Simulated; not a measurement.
**Li: one candidate of a structure search**

Aim: relax a trial structure of Li and see where it ends, then test the end with a random kick.

Computed with an electronic-structure code (DFT PBE, scalar-relativistic, plane waves, PAW, unless a step's input says otherwise).

1 further run of the same task is left out (set aside as unsound or not needed).

## 1. The system as given

Symmetry: Pmma, No. 51, orthorhombic system. Conventional cell: a = 5.201 Å, b = 2.708 Å, c = 5.894 Å, α = 90.00°, β = 90.00°, γ = 90.00°. Li (site symmetry 2/m) has 6 Li at 2.60 to 2.72 Å as nearest neighbours. Around Li (site symmetry mm2) lie 6 Li at 2.71 to 2.83 Å.

As a file:

```
Li
1.0
     5.20071    0.00000    0.00000
     0.00000    2.70798    0.00000
     0.00000    0.00000    5.89418
Li
4
Direct
  0.50000 0.00000 0.00000
  0.00000 0.00000 0.00000
  0.75000 0.00000 0.40456
  0.25000 0.00000 0.59544
```

A structure generator made this guess: 6-connected net of one element (Pmma, No. 51). Lengths come from tabulated atomic sizes and are only a guess.

## 2. A first look at the guess

Contents of input.yaml:

```yaml
crystal:
  lattice:
    - [5.20070589, 0.0, 0.0]
    - [0.0, 2.70797832, 0.0]
    - [0.0, 0.0, 5.89417954]
  atoms:
    - { symbol: Li, position: [0.5, 0.0, 0.0] }
    - { symbol: Li, position: [0.0, 0.0, 0.0] }
    - { symbol: Li, position: [0.75, 0.0, 0.40456455] }
    - { symbol: Li, position: [0.25, 0.0, 0.59543545] }
basis:
  ecutwfc: 420
kpoints:
  mp_grid: { grid: [4, 6, 4] }
hamiltonian:
  xc: pbe
scf:
  occupations: { method: gaussian, width: 0.1 }
  lower_state_search: "off"
output:
  forces: true
  stress: true
  eigenvalues: true
```

Command:

```console
> dft run input.yaml --threads 1 --pin off --max-ram 2560MiB --backend cpu --events-out ev --progress --plain --runs-dir out
```

The log of the run, shortened:

```text
[...]
SCF converged after 6 iterations
Free energy (F): -818.062491 eV
[...]
E sigma→0 (E₀):  -818.058813 eV
Entropy (-TS):   -0.007357 eV (-1.839 meV/atom)
Fermi energy:    0.909202 eV
[...]
--- Forces (eV/Å), atoms counted from 1 ---
  atom   1  Li    -0.00000000    -0.00000000     0.00000000
  atom   2  Li     0.00000000    -0.00000000    -0.00000000
  atom   3  Li     0.00000000     0.00000000     0.37486295
  atom   4  Li     0.00000000     0.00000000    -0.37486295
[...]
--- Stress (GPa, compression-positive) ---
        3.210487       0.000000       0.000000
        0.000000       0.739257       0.000000
        0.000000       0.000000      -1.511627
  P = ⅓ Tr σ = 0.8127 GPa (8.127 kbar)
--- Band table (eV; the first three rows and the last of 36) ---
  k-point 0: bands = ["-45.9363", "-45.9216", "-45.7391", "-45.7056", "-2.5509", "-0.0146", "1.3096", "1.4961", "1.5303", "4.8591"]
[...]
```

Run time: 1.4 s. Hardware: 1 thread of Arm Neoverse V2, shared host; peak memory 0.3 GiB.

Read-out: pressure 0.8 GPa, largest force 0.37 eV/Å, gap on this mesh none (metal). The coarse relaxation is skipped.

## 3. Full relaxation

Edit input.yaml of step 2 so:

```diff
@@ -13,3 +13,3 @@
 kpoints:
-  mp_grid: { grid: [4, 6, 4] }
+  mp_grid: { grid: [10, 18, 8] }
 hamiltonian:
@@ -18,3 +18,2 @@
   occupations: { method: gaussian, width: 0.1 }
-  lower_state_search: "off"
 output:
@@ -23 +22,10 @@
   eigenvalues: true
+  write_density: true
+  write_potential: true
+  elf: true
+  volumetric_format: npy
+relax:
+  adjacent_minimum: "off"
+  f_tol: 0.01
+  max_steps: 80
+  cell: { stress_tol: 0.05 }
```

Command:

```console
> dft run input.yaml --threads 1 --pin off --max-ram 2560MiB --backend cpu --events-out ev --progress --plain --runs-dir out
```

The log of the run:

```text
Warning: RAYON_NUM_THREADS=1 ignored (pool sized by the plan → 1); use --threads N
Engine: dft, aarch64-unknown-linux-gnu
Pseudopotentials: kind: paw
Pseudopotential: Li, paw, valence charge 3, recommended cutoff 420 eV (normal), Li.paw
Functional definition: PBE
  parameter kappa = 0.804
  parameter beta = 0.06672455060314922
  exchange = pbe_x(kappa = kappa, mu = beta*pi^2/3)
  correlation = pbe_c(beta = beta)
Crystal: 4 atoms, lattice volume = 83.010 Å³
Basis set: ecut = 420 eV, 1623 PW (Γ), exchange–correlation on 72×40×80 points (8 copies of the dense FFT grid, shifted against one another)
Bands: 10, of which v1, the nominal top of the filled ones, is band 6 counted from 1 (5 counted from 0)
Symmetry: 8 space group operations
Space group: Pmma (ITA 51), of the structure as read, at distance tolerance 4.4e-5 Å
k-points: 300 of 1440
Non-local potential: Li, projectors of the file, l = 0: 3, l = 1: 2, l = 2: 1
PAW form: soft (Blöchl's): semilocal exchange-correlation on the pseudo side does not see the compensation charge
PAW one-centre angular grid: Li, 110 points (default); XC on 64 Gauss nodes
Initial density: superposition of atomic densities (neutral atoms: chi_scale 0, normalization atom), corrected by the library's trained network
Initial wavefunctions: pseudopotential atomic-orbital guess
Functional: x = pbe(κ = 0.804, μ = 0.2195149727645171), c = pbe(β = 0.06672455060314922)
SCF iter   1: F=—  HF=-818.043713 eV  |F-HF|=—  |Δ(HF+E_count)|=         —  Δρ=1.15e-3  dr2=5.09e-3  ethr=1.77e-3  ⟨swp⟩=4.1  Hψ=16149  notcnv=0
preconditioner: auto → none  [metal: Δε(μ)=0.008 eV  Ē_g=3.864 eV  σ=0.100 eV  W_gap=0.05  n_scr=8 (ndim 8)  ℏωp=8.2 eV  f_vac=0.000  D(μ)=1.46/eV (n_scr^D=8)  sad-step TF]
SCF iter   2: F=—  HF=-818.042949 eV  |F-HF|=—  |Δ(HF+E_count)|=   7.64e-4  Δρ=7.40e-4  dr2=2.01e-3  ethr=4.24e-5  ⟨swp⟩=1.0  Hψ=5400  notcnv=0
SCF iter   3: F=—  HF=-818.042658 eV  |F-HF|=—  |Δ(HF+E_count)|=   2.91e-4  Δρ=8.17e-5  dr2=2.18e-5  ethr=1.68e-5  ⟨swp⟩=1.2  Hψ=3041  notcnv=0
SCF iter   4: F=—  HF=-818.042644 eV  |F-HF|=—  |Δ(HF+E_count)|=   1.47e-5  Δρ=1.84e-5  dr2=1.35e-6  ethr=1.82e-7  ⟨swp⟩=1.7  Hψ=3287  notcnv=0
iter 5 did not close the SCF: its close was put off for the readings that it lacked (scf_convergence_deferred on its scf_iter line)
SCF iter   5: F=-818.042643 eV  HF=-818.042643 eV  |F-HF|=3.56e-9  |Δ(HF+E_count)|=   3.24e-7  Δρ=2.10e-6  dr2=5.63e-9  ethr=1.12e-8  ⟨swp⟩=1.6  Hψ=3173  notcnv=0
SCF iter   6: F=-818.042643 eV  HF=-818.042643 eV  |F-HF|=6.79e-10  |Δ(HF+E_count)|=  5.88e-10  Δρ=6.16e-7  dr2=1.14e-9  ethr=4.69e-11  ⟨swp⟩=3.8  Hψ=13636  notcnv=0
SCF 1 converged in 6 iterations: F = -818.042643 eV  dr2 = 1.14e-9
relax step   1: F+E_penalty+E_count = -818.04264340 eV  Δ(F+E_penalty+E_count) = +0.000e0 eV  max|allowed force component| = 3.831e-1 eV/Å  Δτ_max = 0.0000 Å  P = +0.843 GPa  Ω = 83.010 Å³  (6 SCF iters, dr2 threshold 1.00e-7 eV, accepted)
Crystal: 4 atoms, lattice volume = 83.875 Å³
Basis set: ecut = 420 eV, 1643 PW (Γ), exchange–correlation on 72×40×80 points (8 copies of the dense FFT grid, shifted against one another)
Initial density: handed on by an earlier stage of this run
Initial wavefunctions: those handed on with the density
iter 1 solved again at ethr=6.72e-4 eV; its pass at ethr=3.10e-3 eV (dr2=8.07e-2 eV) is discarded
SCF iter   1: F=—  HF=-818.264993 eV  |F-HF|=—  |Δ(HF+E_count)|=         —  Δρ=4.11e-3  dr2=8.09e-2  ethr=6.72e-4  ⟨swp⟩=1.0  Hψ=25386  notcnv=0
preconditioner: auto → none  [metal: Δε(μ)=0.007 eV  Ē_g=3.887 eV  σ=0.100 eV  W_gap=0.04  n_scr=8 (ndim 8)  ℏωp=8.1 eV  f_vac=0.000  D(μ)=1.34/eV (n_scr^D=8)]
SCF iter   2: F=—  HF=-818.253152 eV  |F-HF|=—  |Δ(HF+E_count)|=   1.18e-2  Δρ=2.28e-3  dr2=2.81e-2  ethr=6.72e-4  ⟨swp⟩=2.0  Hψ=4728  notcnv=0  defer=6
SCF iter   3: F=—  HF=-818.246719 eV  |F-HF|=—  |Δ(HF+E_count)|=   6.43e-3  Δρ=6.76e-4  dr2=5.43e-4  ethr=2.34e-4  ⟨swp⟩=1.6  Hψ=3351  notcnv=0  defer=6
SCF iter   4: F=—  HF=-818.246704 eV  |F-HF|=—  |Δ(HF+E_count)|=   1.41e-5  Δρ=1.27e-4  dr2=1.22e-5  ethr=4.52e-6  ⟨swp⟩=1.5  Hψ=3600  notcnv=0  defer=6
SCF iter   5: F=—  HF=-818.246697 eV  |F-HF|=—  |Δ(HF+E_count)|=   7.57e-6  Δρ=1.01e-5  dr2=8.81e-8  ethr=3.33e-9  ⟨swp⟩=6.1  Hψ=19126  notcnv=0
SCF iter   6: F=-818.246697 eV  HF=-818.246697 eV  |F-HF|=4.45e-10  |Δ(HF+E_count)|=   2.31e-8  Δρ=2.68e-6  dr2=3.28e-9  ethr=7.34e-10  ⟨swp⟩=5.0  Hψ=14708  notcnv=0
SCF 2 converged in 6 iterations: F = -818.246697 eV  dr2 = 3.28e-9
relax step   2: F+E_penalty+E_count = -818.24669687 eV  Δ(F+E_penalty+E_count) = -2.041e-1 eV  max|allowed force component| = 2.616e-1 eV/Å  Δτ_max = 0.1962 Å  P = +0.116 GPa  Ω = 83.875 Å³  energy of the carried Pulay correction = -5.773e-6 eV  (6 SCF iters, dr2 threshold 4.00e-7 eV, accepted)
Crystal: 4 atoms, lattice volume = 82.661 Å³
Basis set: ecut = 420 eV, 1617 PW (Γ), exchange–correlation on 72×40×80 points (8 copies of the dense FFT grid, shifted against one another)
iter 1 solved again at ethr=1.76e-4 eV; its pass at ethr=3.10e-3 eV (dr2=2.11e-2 eV) is discarded
SCF iter   1: F=—  HF=-818.407978 eV  |F-HF|=—  |Δ(HF+E_count)|=         —  Δρ=2.43e-3  dr2=2.12e-2  ethr=1.76e-4  ⟨swp⟩=1.0  Hψ=27095  notcnv=0
preconditioner: auto → none  [metal: Δε(μ)=0.012 eV  Ē_g=3.961 eV  σ=0.100 eV  W_gap=0.07  n_scr=8 (ndim 8)  ℏωp=8.2 eV  f_vac=0.000  D(μ)=1.84/eV (n_scr^D=8)]
SCF iter   2: F=—  HF=-818.403812 eV  |F-HF|=—  |Δ(HF+E_count)|=   4.17e-3  Δρ=1.04e-3  dr2=4.08e-3  ethr=1.76e-4  ⟨swp⟩=1.7  Hψ=3445  notcnv=0
SCF iter   3: F=—  HF=-818.402891 eV  |F-HF|=—  |Δ(HF+E_count)|=   9.21e-4  Δρ=4.26e-4  dr2=2.42e-4  ethr=3.40e-5  ⟨swp⟩=1.6  Hψ=3387  notcnv=0
SCF iter   4: F=—  HF=-818.402908 eV  |F-HF|=—  |Δ(HF+E_count)|=   1.69e-5  Δρ=1.17e-4  dr2=1.03e-5  ethr=2.02e-6  ⟨swp⟩=1.6  Hψ=3568  notcnv=0
SCF iter   5: F=-818.402911 eV  HF=-818.402911 eV  |F-HF|=1.51e-7  |Δ(HF+E_count)|=   2.64e-6  Δρ=1.31e-5  dr2=9.82e-8  ethr=3.33e-9  ⟨swp⟩=7.4  Hψ=23075  notcnv=0
SCF 3 converged in 5 iterations: F = -818.402911 eV  dr2 = 9.82e-8
relax step   3: F+E_penalty+E_count = -818.40291058 eV  Δ(F+E_penalty+E_count) = -1.562e-1 eV  max|allowed force component| = 2.088e-1 eV/Å  Δτ_max = 0.1606 Å  P = -0.062 GPa  Ω = 82.661 Å³  energy of the carried Pulay correction = +2.349e-6 eV  (5 SCF iters, dr2 threshold 4.00e-7 eV, accepted)
Crystal: 4 atoms, lattice volume = 81.069 Å³
Basis set: ecut = 420 eV, 1607 PW (Γ), exchange–correlation on 72×40×80 points (8 copies of the dense FFT grid, shifted against one another)
iter 1 solved again at ethr=1.18e-4 eV; its pass at ethr=3.10e-3 eV (dr2=1.42e-2 eV) is discarded
SCF iter   1: F=—  HF=-818.488127 eV  |F-HF|=—  |Δ(HF+E_count)|=         —  Δρ=2.37e-3  dr2=1.43e-2  ethr=1.18e-4  ⟨swp⟩=2.0  Hψ=27815  notcnv=0
preconditioner: auto → none  [metal: Δε(μ)=0.008 eV  Ē_g=4.026 eV  σ=0.100 eV  W_gap=0.04  n_scr=8 (ndim 8)  ℏωp=8.2 eV  f_vac=0.000  D(μ)=2.10/eV (n_scr^D=8)]
SCF iter   2: F=—  HF=-818.484556 eV  |F-HF|=—  |Δ(HF+E_count)|=   3.57e-3  Δρ=8.24e-4  dr2=1.27e-3  ethr=1.18e-4  ⟨swp⟩=1.6  Hψ=3419  notcnv=0
SCF iter   3: F=—  HF=-818.484346 eV  |F-HF|=—  |Δ(HF+E_count)|=   2.10e-4  Δρ=3.15e-4  dr2=2.27e-4  ethr=1.06e-5  ⟨swp⟩=1.8  Hψ=3491  notcnv=0
SCF iter   4: F=—  HF=-818.484379 eV  |F-HF|=—  |Δ(HF+E_count)|=   3.29e-5  Δρ=1.15e-4  dr2=9.31e-6  ethr=1.89e-6  ⟨swp⟩=1.6  Hψ=3399  notcnv=0
SCF iter   5: F=-818.484381 eV  HF=-818.484381 eV  |F-HF|=2.52e-8  |Δ(HF+E_count)|=   2.30e-6  Δρ=5.62e-6  dr2=2.13e-8  ethr=3.33e-9  ⟨swp⟩=7.7  Hψ=23057  notcnv=0
SCF 4 converged in 5 iterations: F = -818.484381 eV  dr2 = 2.13e-8
relax step   4: F+E_penalty+E_count = -818.48438114 eV  Δ(F+E_penalty+E_count) = -8.147e-2 eV  max|allowed force component| = 2.075e-2 eV/Å  Δτ_max = 0.1897 Å  P = +0.009 GPa  Ω = 81.069 Å³  energy of the carried Pulay correction = +1.317e-5 eV  (5 SCF iters, dr2 threshold 4.00e-7 eV, accepted)
Crystal: 4 atoms, lattice volume = 80.999 Å³
Basis set: ecut = 420 eV, 1591 PW (Γ), exchange–correlation on 72×40×80 points (8 copies of the dense FFT grid, shifted against one another)
iter 1 solved again at ethr=1.33e-6 eV; its pass at ethr=3.10e-3 eV (dr2=1.60e-4 eV) is discarded
SCF iter   1: F=—  HF=-818.489695 eV  |F-HF|=—  |Δ(HF+E_count)|=         —  Δρ=3.23e-4  dr2=1.68e-4  ethr=1.33e-6  ⟨swp⟩=2.1  Hψ=26924  notcnv=0
preconditioner: auto → none  [metal: Δε(μ)=0.005 eV  Ē_g=4.028 eV  σ=0.100 eV  W_gap=0.03  n_scr=8 (ndim 8)  ℏωp=8.3 eV  f_vac=0.000  D(μ)=2.03/eV (n_scr^D=8)]
SCF iter   2: F=—  HF=-818.489746 eV  |F-HF|=—  |Δ(HF+E_count)|=   5.05e-5  Δρ=1.48e-4  dr2=2.82e-5  ethr=1.33e-6  ⟨swp⟩=1.0  Hψ=3002  notcnv=0
SCF iter   3: F=—  HF=-818.489751 eV  |F-HF|=—  |Δ(HF+E_count)|=   5.75e-6  Δρ=2.70e-5  dr2=8.87e-7  ethr=2.35e-7  ⟨swp⟩=1.8  Hψ=3547  notcnv=0
SCF iter   4: F=-818.489752 eV  HF=-818.489752 eV  |F-HF|=8.66e-8  |Δ(HF+E_count)|=   2.87e-7  Δρ=6.04e-6  dr2=1.39e-7  ethr=3.33e-9  ⟨swp⟩=8.8  Hψ=20499  notcnv=0
SCF 5 converged in 4 iterations: F = -818.489752 eV  dr2 = 1.39e-7
relax step   5: F+E_penalty+E_count = -818.48975150 eV  Δ(F+E_penalty+E_count) = -5.370e-3 eV  max|allowed force component| = 1.148e-3 eV/Å  Δτ_max = 0.0168 Å  P = +0.009 GPa  Ω = 80.999 Å³  energy of the carried Pulay correction = +1.366e-5 eV  (4 SCF iters, dr2 threshold 4.00e-7 eV, accepted)
Crystal: 4 atoms, lattice volume = 81.027 Å³
Basis set: ecut = 420 eV, 1595 PW (Γ), exchange–correlation on 72×40×80 points (8 copies of the dense FFT grid, shifted against one another)
iter 1 solved again at ethr=7.14e-8 eV; its pass at ethr=3.10e-3 eV (dr2=8.56e-6 eV) is discarded
SCF iter   1: F=—  HF=-818.490103 eV  |F-HF|=—  |Δ(HF+E_count)|=         —  Δρ=7.49e-5  dr2=6.45e-6  ethr=7.14e-8  ⟨swp⟩=3.1  Hψ=25890  notcnv=0
preconditioner: auto → none  [metal: Δε(μ)=0.010 eV  Ē_g=4.027 eV  σ=0.100 eV  W_gap=0.06  n_scr=8 (ndim 8)  ℏωp=8.3 eV  f_vac=0.000  D(μ)=1.96/eV (n_scr^D=8)]
SCF iter   2: F=—  HF=-818.490153 eV  |F-HF|=—  |Δ(HF+E_count)|=   4.94e-5  Δρ=3.85e-5  dr2=1.67e-6  ethr=5.37e-8  ⟨swp⟩=1.1  Hψ=3152  notcnv=0
SCF iter   3: F=—  HF=-818.490153 eV  |F-HF|=—  |Δ(HF+E_count)|=   6.43e-7  Δρ=5.52e-6  dr2=1.20e-7  ethr=1.39e-8  ⟨swp⟩=1.6  Hψ=3365  notcnv=0
SCF iter   4: F=-818.490153 eV  HF=-818.490153 eV  |F-HF|=9.78e-12  |Δ(HF+E_count)|=   2.53e-8  Δρ=8.99e-7  dr2=1.18e-9  ethr=4.39e-10  ⟨swp⟩=7.7  Hψ=17401  notcnv=0
SCF 6 converged in 4 iterations: F = -818.490153 eV  dr2 = 1.18e-9
relax step   6: F+E_penalty+E_count = -818.49015345 eV  Δ(F+E_penalty+E_count) = -4.019e-4 eV  max|allowed force component| = 9.228e-5 eV/Å  Δτ_max = 0.0008 Å  P = +0.003 GPa  Ω = 81.027 Å³  energy of the carried Pulay correction = +1.346e-5 eV  (4 SCF iters, dr2 threshold 5.27e-8 eV, accepted)
Basis set: ecut = 420 eV, 1595 PW (Γ), exchange–correlation on 80×40×72 points (8 copies of the dense FFT grid, shifted against one another)
Initial wavefunctions: pseudopotential atomic-orbital guess (no wavefunctions were taken with the density)
iter 1 solved again at ethr=1.97e-8 eV; its pass at ethr=3.10e-3 eV (dr2=2.37e-6 eV) is discarded
SCF iter   1: F=—  HF=-818.489514 eV  |F-HF|=—  |Δ(HF+E_count)|=         —  Δρ=3.51e-4  dr2=2.39e-6  ethr=1.97e-8  ⟨swp⟩=2.4  Hψ=24146  notcnv=0
preconditioner: auto → none  [metal: Δε(μ)=0.011 eV  Ē_g=4.027 eV  σ=0.100 eV  W_gap=0.06  n_scr=8 (ndim 8)  ℏωp=8.3 eV  f_vac=0.000  D(μ)=1.96/eV (n_scr^D=8)]
SCF iter   2: F=—  HF=-818.490091 eV  |F-HF|=—  |Δ(HF+E_count)|=   5.77e-4  Δρ=1.75e-4  dr2=5.87e-7  ethr=1.97e-8  ⟨swp⟩=2.0  Hψ=4851  notcnv=0
SCF iter   3: F=—  HF=-818.490232 eV  |F-HF|=—  |Δ(HF+E_count)|=   1.42e-4  Δρ=4.64e-6  dr2=6.62e-9  ethr=4.89e-9  ⟨swp⟩=2.0  Hψ=4861  notcnv=0
SCF iter   4: F=—  HF=-818.490232 eV  |F-HF|=—  |Δ(HF+E_count)|=   7.43e-8  Δρ=1.17e-6  dr2=8.79e-10  ethr=5.51e-11  ⟨swp⟩=2.0  Hψ=3892  notcnv=0
SCF iter   5: F=—  HF=-818.490232 eV  |F-HF|=—  |Δ(HF+E_count)|=   3.94e-9  Δρ=5.18e-7  dr2=1.04e-9  ethr=7.33e-12  ⟨swp⟩=1.9  Hψ=3612  notcnv=0
SCF iter   6: F=-818.490232 eV  HF=-818.490232 eV  |F-HF|=5.80e-12  |Δ(HF+E_count)|=  1.45e-10  Δρ=5.23e-8  dr2=9.85e-12  ethr=1.00e-12  ⟨swp⟩=3.1  Hψ=11283  notcnv=0
SCF 7 converged in 6 iterations: F = -818.490232 eV  dr2 = 9.85e-12
relax step   7: F+E_penalty+E_count = -818.49023238 eV  Δ(F+E_penalty+E_count) = -7.893e-5 eV  max|allowed force component| = 9.467e-5 eV/Å  Δτ_max = 0.0000 Å  P = +0.008 GPa  Ω = 81.027 Å³  stress off target by 3.14e-2 GPa  SCF on the basis re-selected at this cell (its energy is not comparable with the rows above)  (6 SCF iters)
basis re-selected at this cell: Δ(F+E_penalty+E_count) = -7.893e-5 eV, ΔP = +0.006 GPa vs the last step (what re-selecting the basis moved, of the pressure what is left beyond the Pulay correction that the steps carried, after the strain that the cell walked since its last selection, with what the two solves' SCF thresholds leave and, on support functions, any second-order correction that the steps lacked; it is no measure of the basis error at this ecutwfc). The dense FFT grid was sized anew with the basis: this SCF ran on 40×20×36 points, the steps before it on 36×20×40, so part of this shift can come from that change (see relax.cell in the input reference). This SCF's stress stands 3.14e-2 GPa from its target on what of the cell is left free (relax.cell.stress_tol is 5.00e-2 GPa) and its largest allowed force component is 9.47e-5 eV/Å (relax.f_tol is 1.00e-2 eV/Å): within both
SCF converged after 6 iterations
Free energy (F): -818.490232 eV
Harris-Foulkes:  -818.490232 eV  (|F-HF|=5.80e-12)
Internal energy: -818.480416 eV  (E = F + TS)
E sigma→0 (E₀):  -818.485324 eV
Entropy (-TS):   -0.009816 eV (-2.454 meV/atom)
Fermi energy:    0.970874 eV
--- Per-component energies (eV) ---
  E_band       = -366.444585
  E_kinetic    = 84.838374
  E_local      = -532.133411  (includes V_loc(G=0)·N_el)
  E_nonlocal   = -132.976092
  E_hartree    = 158.136817
  E_xc         = -40.289734
  E_vxc        = -51.864196  (∫ρ·V_xc dr)
  E_paw        = -84.054795  (= ΣΔE_a)
  E_vpaw       = -50.582979  (= ΣTr[D̂ρ^β])
  E_aug_tail   = 0.000086  (compensation charges beyond the density's cutoff)
  E_ewald      = -272.001661
  E_smearing   = -0.009816  (= −TS)
  E_closure    = -0.000000  (closes the sum)
  Σ components = -818.490232   (vs F -818.490232, Δ=0.00e0)
--- Forces (eV/Å), atoms counted from 1 ---
  atom   1  Li     0.00000000    -0.00000000     0.00000000
  atom   2  Li    -0.00000000    -0.00000000     0.00000000
  atom   3  Li     0.00000000    -0.00000000    -0.00009467
  atom   4  Li    -0.00000000     0.00000000     0.00009467
  max |Σ_I F_I| component: 5.12e-30 eV/Å
--- Stress (GPa, compression-positive) ---
        0.031374       0.000000       0.000000
        0.000000      -0.003634      -0.000000
        0.000000      -0.000000      -0.002565
  P = ⅓ Tr σ = 0.0084 GPa (0.084 kbar)
--- Band table (eV; the first three rows and the last of 300) ---
  k-point 0: bands = ["-45.6453", "-45.6258", "-45.6258", "-45.6255", "-2.5306", "0.6233", "0.6233", "0.8392", "3.7932", "5.1053"]
  k-point 1: bands = ["-45.6445", "-45.6263", "-45.6258", "-45.6258", "-2.4632", "0.4921", "0.6482", "0.6482", "4.2993", "4.8090"]
  k-point 2: bands = ["-45.6424", "-45.6284", "-45.6258", "-45.6258", "-2.2610", "-0.1869", "0.7126", "0.7126", "4.2961", "4.2961"]
  k-point 299: bands = ["-45.6093", "-45.6093", "-45.6093", "-45.6093", "2.7847", "2.7847", "2.7848", "2.7848", "4.1189", "4.1189"]
--- Relaxed structure (6 steps of the walk, 6 accepted, 1 SCFs on fresh bases) ---
  F+E_penalty+E_count = -818.49023238 eV   max|allowed force component| = 9.467e-5 eV/Å   (the final SCF, on the basis selected at the relaxed cell)
  cell:  # Å, volume = 81.0272 Å³
    - [5.882621543657457, 0.0, 0.0]
    - [0.0, 2.7142656747181313, 0.0]
    - [0.0, 0.0, 5.074665288189218]
  atoms:
    - { symbol: Li, position: [0.5, 0.0, 0.0] }
    - { symbol: Li, position: [-3.703208728050638e-35, 0.0, 0.0] }
    - { symbol: Li, position: [0.7500000000000001, 0.0, 0.5000114956986703] }
    - { symbol: Li, position: [0.25, 0.0, 0.49998850430132974] }
```

It took 93 s on 1 thread of Arm Neoverse V2, shared host; peak memory 0.53 GiB.

Relaxation path:

| step | E - E(step 1) (eV/cell) | largest force component (eV/Å) | pressure (GPa) | volume (Å³) |
| --- | --- | --- | --- | --- |
| 1 | 0.0000 | 0.3831 | 0.84 | 83.01 |
| 2 | -0.2041 | 0.2616 | 0.12 | 83.88 |
| 3 | -0.3603 | 0.2088 | -0.06 | 82.66 |
| 4 | -0.4417 | 0.0207 | 0.01 | 81.07 |
| 5 | -0.4471 | 0.0011 | 0.01 | 81.00 |
| 6 | -0.4475 | 0.0001 | 0.00 | 81.03 |
| 7 | -0.4476 | 0.0001 | 0.01 | 81.03 |

Step 1 is the start. Step 7 repeats the geometry before it on a plane-wave basis chosen anew for that cell, so its energy need not be comparable with the rows above.

|  | before | after | change |
| --- | --- | --- | --- |
| a (Å) | 5.201 | 5.883 | +13.1 % |
| b (Å) | 2.708 | 2.714 | +0.2 % |
| c (Å) | 5.894 | 5.075 | -13.9 % |
| volume (Å³/atom) | 20.75 | 20.26 | -2.4 % |
| shortest distance (Å) | 2.600 | 2.714 | +4.4 % |
| space group (0.01 Å) | Pmma | Cmmm | changed |

Density in a lattice plane of the grid's cell (edges 5.88 and 5.07 Å, at 0.000 of the third edge), which holds Li.

Ten even steps from ' ' (0.05 e/Å³) to '@' (9.47 e/Å³):
```
++--                  --++--                  --
                                                
                                                
                                                
                                                
                                                
                                                
          --==--                  --==--        
        ..**@@**..              ..**@@**..      
          --==--                  --==--        
                                                
                                                
                                                
                                                
                                                
                                                
++--                  --++--                  --
@@**..              ..**@@**..              ..**
```
Columns run along the first of these edges and rows up along the second, over one cell in 24 and 18 even steps from the bottom left corner. Atoms in the plane (fractional): Li at (0.50, 0.00), Li at (1.00, 0.00), Li at (0.75, 0.50), Li at (0.25, 0.50).

ELF in the same plane.

Ten even steps from '0' (0.02) to '9' (1.00):
```
983003430038983003430038
310024542001310024542001
000145554100000145554100
223445554432223445554432
554432223445554432223445
554100000145554100000145
542001210024542001210024
531038983013531038983013
430069996003430069996003
531038983013531038983013
542001210024542001210024
554100000145554100000145
554432223445554432223445
223445554432223445554432
000145554100000145554100
310024542001310024542001
983003430038983003430038
995003430059995003430059
```
Columns run along the first of these edges and rows up along the second, over one cell in 24 and 18 even steps from the bottom left corner. Atoms in the plane (fractional): Li at (0.50, 0.00), Li at (1.00, 0.00), Li at (0.75, 0.50), Li at (0.25, 0.50).

Both are smooth fields of the valence electrons: close to the nuclei they are not physical.

Outside the cores ELF peaks at 0.70 between the atoms, 2.1 Å from Li.

(Continued in part 2 of 4.)
